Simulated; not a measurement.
# AlBrGeH4O: rigid scan of one bond length from a Python script

How does the energy of AlBrGeH4O change as one bond is stretched? A script is to give a rigid scan of one bond length; the system is AlBrGeH4O. SMILES: [OH][GeH]([AlH2])[Br].

All numbers are computed with the Python package of the program. Level of theory: PBE0+D4/def2-SVP.

## (1) Starting point

Bond lengths: O1–Ge2 1.775 Å, Ge2–Al3 2.415 Å, Ge2–Br4 2.255 Å, O1–H5 1.053 Å, Ge2–H6 1.560 Å, Al3–H7 1.658 Å, Al3–H8 1.563 Å. Angles: O1–Ge2–Al3 107.4°, O1–Ge2–Br4 110.4°, O1–Ge2–H6 109.8°, Al3–Ge2–Br4 108.4°, Al3–Ge2–H6 110.1°, Br4–Ge2–H6 110.6°, Ge2–O1–H5 103.1°, Ge2–Al3–H7 120.0°, Ge2–Al3–H8 122.7°, H7–Al3–H8 117.3°.

The script holds or builds the structure itself.

## (2) The script

The input, albrgeh4o_scan.py:

```python
# -*- coding: utf-8 -*-
import dft
import matplotlib.pyplot as plt
import numpy as np


def main():
    mol = (
        dft.Crystal.molecule()
        .atom("O", (0.1287, 1.4343, -1.2884))
        .atom("Ge", (-0.532, 0.4702, 0.0469))
        .atom("Al", (1.0422, -1.3029, 0.5066))
        .atom("Br", (-2.4983, -0.4583, -0.5497))
        .atom("H", (-0.5998, 2.1817, -1.4254))
        .atom("H", (-0.7109, 1.3698, 1.3088))
        .atom("H", (2.5947, -0.9363, 0.9574))
        .atom("H", (0.6677, -2.8157, 0.388))
    )

    symbols = [site.symbol for site in mol.cartesian_sites]
    start = np.array([site.position_ang for site in mol.cartesian_sites])
    axis = (start[4] - start[0]) / np.linalg.norm(start[4] - start[0])
    moving = [4]
    lengths, energies = [0.926, 0.968, 1.011, 1.053, 1.095, 1.137, 1.179, 1.242], []
    for length in lengths:
        xyz = start.copy()
        xyz[moving] += (length - np.linalg.norm(start[4] - start[0])) * axis
        point = dft.Crystal.molecule()
        for symbol, xyz in zip(symbols, xyz):
            point = point.atom(symbol, xyz.tolist())
        base = (
            point.calculation()
            .basis(gaussian="def2-SVP")
            .functional("PBE0", dispersion="d4")
        )
        rep = base.run().report
        energies.append(rep["free_energy_ev"])
        print(f"r = {length:6.3f} A  E = {energies[-1]:.5f} eV  <S^2> = {abs(rep['mean_field']['state']['spin_squared']):.3f}")

    fit = np.polynomial.Polynomial.fit(lengths, np.array(energies) - min(energies), 4).convert()
    roots = [r.real for r in fit.deriv().roots() if abs(r.imag) < 1e-9 and fit.deriv(2)(r.real) > 0]
    r_e = min(roots, key=lambda r: abs(r - lengths[int(np.argmin(energies))]))
    print(f"minimum of the fit at {r_e:.4f} A, force constant {fit.deriv(2)(r_e):.2f} eV/A^2")
    plt.figure(figsize=(4.5, 3))
    plt.plot(lengths, np.array(energies) - min(energies), "o-")
    plt.xlabel("bond length (A)")
    plt.ylabel("E - E(min) (eV)")
    plt.tight_layout()
    plt.savefig("scan.png", dpi=100)


if __name__ == "__main__":
    main()
```

## (3) What the engine is handed

The package turns the script's settings into the engine's input (first run):

```yaml
crystal:
  periodic: [false, false, false]
  atoms:
    - { symbol: O, position_ang: [0.1287, 1.4343, -1.2884] }
    - { symbol: Ge, position_ang: [-0.532, 0.4702, 0.0469] }
    - { symbol: Al, position_ang: [1.0422, -1.3029, 0.5066] }
    - { symbol: Br, position_ang: [-2.4983, -0.4583, -0.5497] }
    - { symbol: H, position_ang: [-0.512145612008823, 2.091771531112415, -1.4089159215445557] }
    - { symbol: H, position_ang: [-0.7109, 1.3698, 1.3088] }
    - { symbol: H, position_ang: [2.5947, -0.9363, 0.9574] }
    - { symbol: H, position_ang: [0.6677, -2.8157, 0.388] }
basis:
  gaussian:
    orbitals: def2-SVP
hamiltonian:
  xc: pbe0
  dispersion: d4
```

## (4) The run

Run with:

```
$ python albrgeh4o_scan.py
```

What it wrote:

```text
r =  0.926 A  E = -135235.07901 eV  <S^2> = 0.000
r =  0.968 A  E = -135235.12826 eV  <S^2> = 0.000
r =  1.011 A  E = -135235.08452 eV  <S^2> = 0.000
r =  1.053 A  E = -135234.97364 eV  <S^2> = 0.000
r =  1.095 A  E = -135234.81345 eV  <S^2> = 0.000
r =  1.137 A  E = -135234.61781 eV  <S^2> = 0.000
r =  1.179 A  E = -135234.39756 eV  <S^2> = 0.000
r =  1.242 A  E = -135234.03946 eV  <S^2> = 0.000
minimum of the fit at 0.9679 A, force constant 50.86 eV/A^2
```

Wall time 44 s (1 thread of Arm Neoverse V1, shared host); peak memory 0.39 GiB.

## (5) What changed from run to run

The engine's inputs for some of the other runs:

Run 3, against run 1:

```diff
@@ -8 +8 @@
-    - { symbol: H, position_ang: [-0.512145612008823, 2.091771531112415, -1.4089159215445557] }
+    - { symbol: H, position_ang: [-0.5709705331975378, 2.152122589583857, -1.4199783981442178] }
```

Run 4, against run 1:

```diff
@@ -8 +8 @@
-    - { symbol: H, position_ang: [-0.512145612008823, 2.091771531112415, -1.4089159215445557] }
+    - { symbol: H, position_ang: [-0.6000369648437264, 2.1819431125932756, -1.4254445630522863] }
```

Run 5, against run 1:

```diff
@@ -8 +8 @@
-    - { symbol: H, position_ang: [-0.512145612008823, 2.091771531112415, -1.4089159215445557] }
+    - { symbol: H, position_ang: [-0.6291033964899149, 2.211763635602694, -1.4309107279603546] }
```

Lines on the test bed's own set-up are left out of the output.

A comment line of the script is reworded here; the code is as run.

## (6) What each run gave

One row for each of the 8 runs:

| run | distance (Å) | energy from run 2 (eV) | SCF cycles | CPU time (s) |
| --- | --- | --- | --- | --- |
| 1 | 0.93 | 0.0493 | 16 | 5.3 |
| 2 | 0.97 | 0.0000 | 16 | 5.3 |
| 3 | 1.01 | 0.0437 | 16 | 5.4 |
| 4 | 1.05 | 0.1546 | 16 | 5.4 |
| 5 | 1.09 | 0.3148 | 16 | 5.4 |
| 6 | 1.14 | 0.5104 | 16 | 5.4 |
| 7 | 1.18 | 0.7307 | 16 | 5.4 |
| 8 | 1.24 | 1.0888 | 16 | 5.3 |

## (7) What came out

| quantity | value |
| --- | --- |
| bond length at the fit's minimum | 0.9679 Å |
| runs compared | 8 |
| range of energy | 1.089 eV |
| lowest point, distance (Å) | 0.97 |

In words: The lowest point, at 0.97, lies inside the range. The ends stand 0.0493 and 1.09 eV above it. The distance scanned is the script's pair 0, 4. Caveats:
- The rest of the molecule is held rigid at a force-field or estimated start geometry, and the basis set is modest; single-reference methods fail as a bond breaks.
- The orbitals are restricted, so S² is zero by construction.
